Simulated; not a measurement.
# Relaxation of Ta2NbSe4, part 2 of 2

The start is Ta2NbSe4, a borrowed structure type, volume estimated. Where does it settle when we relax cell and atoms, and what is it like there?

DFT, r2SCAN, no spin polarisation, plane waves, PAW. Relaxing cell and atoms.

## (7) Summary of results

What follows sums up all 2 parts.

```
                                                 quantity                                                                        value
                                                    moves                                                                            5
                                            energy gained                                                                38.6 meV/atom
                                             largest move                                                                  0.07 Å (Se)
                     space group (0.01 Å), before / after                                                                  C2/m / C2/m
                                                     cell  a = 3.376 Å, b = 7.291 Å, c = 6.362 Å, α = 113.34°, β = 90.00°, γ = 103.39°
                                                   volume                                                       19.87 Å³/atom (-2.1 %)
                                      pressure at the end                                                                    -0.02 GPa
           formation energy (elements from separate runs)                                                                -0.83 eV/atom
                                                character                                                                        metal
density of states, mean within 0.25 eV of the Fermi level                                                          3.9 per eV per cell
                                            Bader charges                                      Se -1.04 to -0.92, Nb +1.34, Ta +1.28 e
```

In words: The volume shrank by 2.1 %, and the largest move of an atom is 0.07 Å apart from the change of the cell; the energy fell by 38.6 meV per atom. The run held to 4 symmetry operations, so a lower structure without them is not ruled out. Bands cross the Fermi level: a metal; within 0.25 eV of the Fermi level the density of states averages 3.9 per eV per cell, mostly Nb d (52 %), Ta d (31 %) and Se p (13 %). Nb loses most charge (+1.34 e on average) and Se gains most (-0.98 e). Against the elements' reference phases (Se trigonal (grey) selenium, Nb bcc, Ta bcc; separate runs with the same functional) the formation energy is -0.83 eV per atom, so it is bound against them, though other compounds may compete.

Limits of this run: an odd count of electrons without spin polarisation forces a partly filled band; the k mesh is coarse for a cell without a gap.

The run behind this (7 atoms in its input) needed 3.8 min (wall time) on 2 threads of Arm Neoverse V1. Command: `dft run input.yaml --threads 2 --pin off --max-ram 3584MiB --backend cpu --events-out ev --progress --plain --runs-dir out`. The host was shared, so the time is rough. The program was a development build.
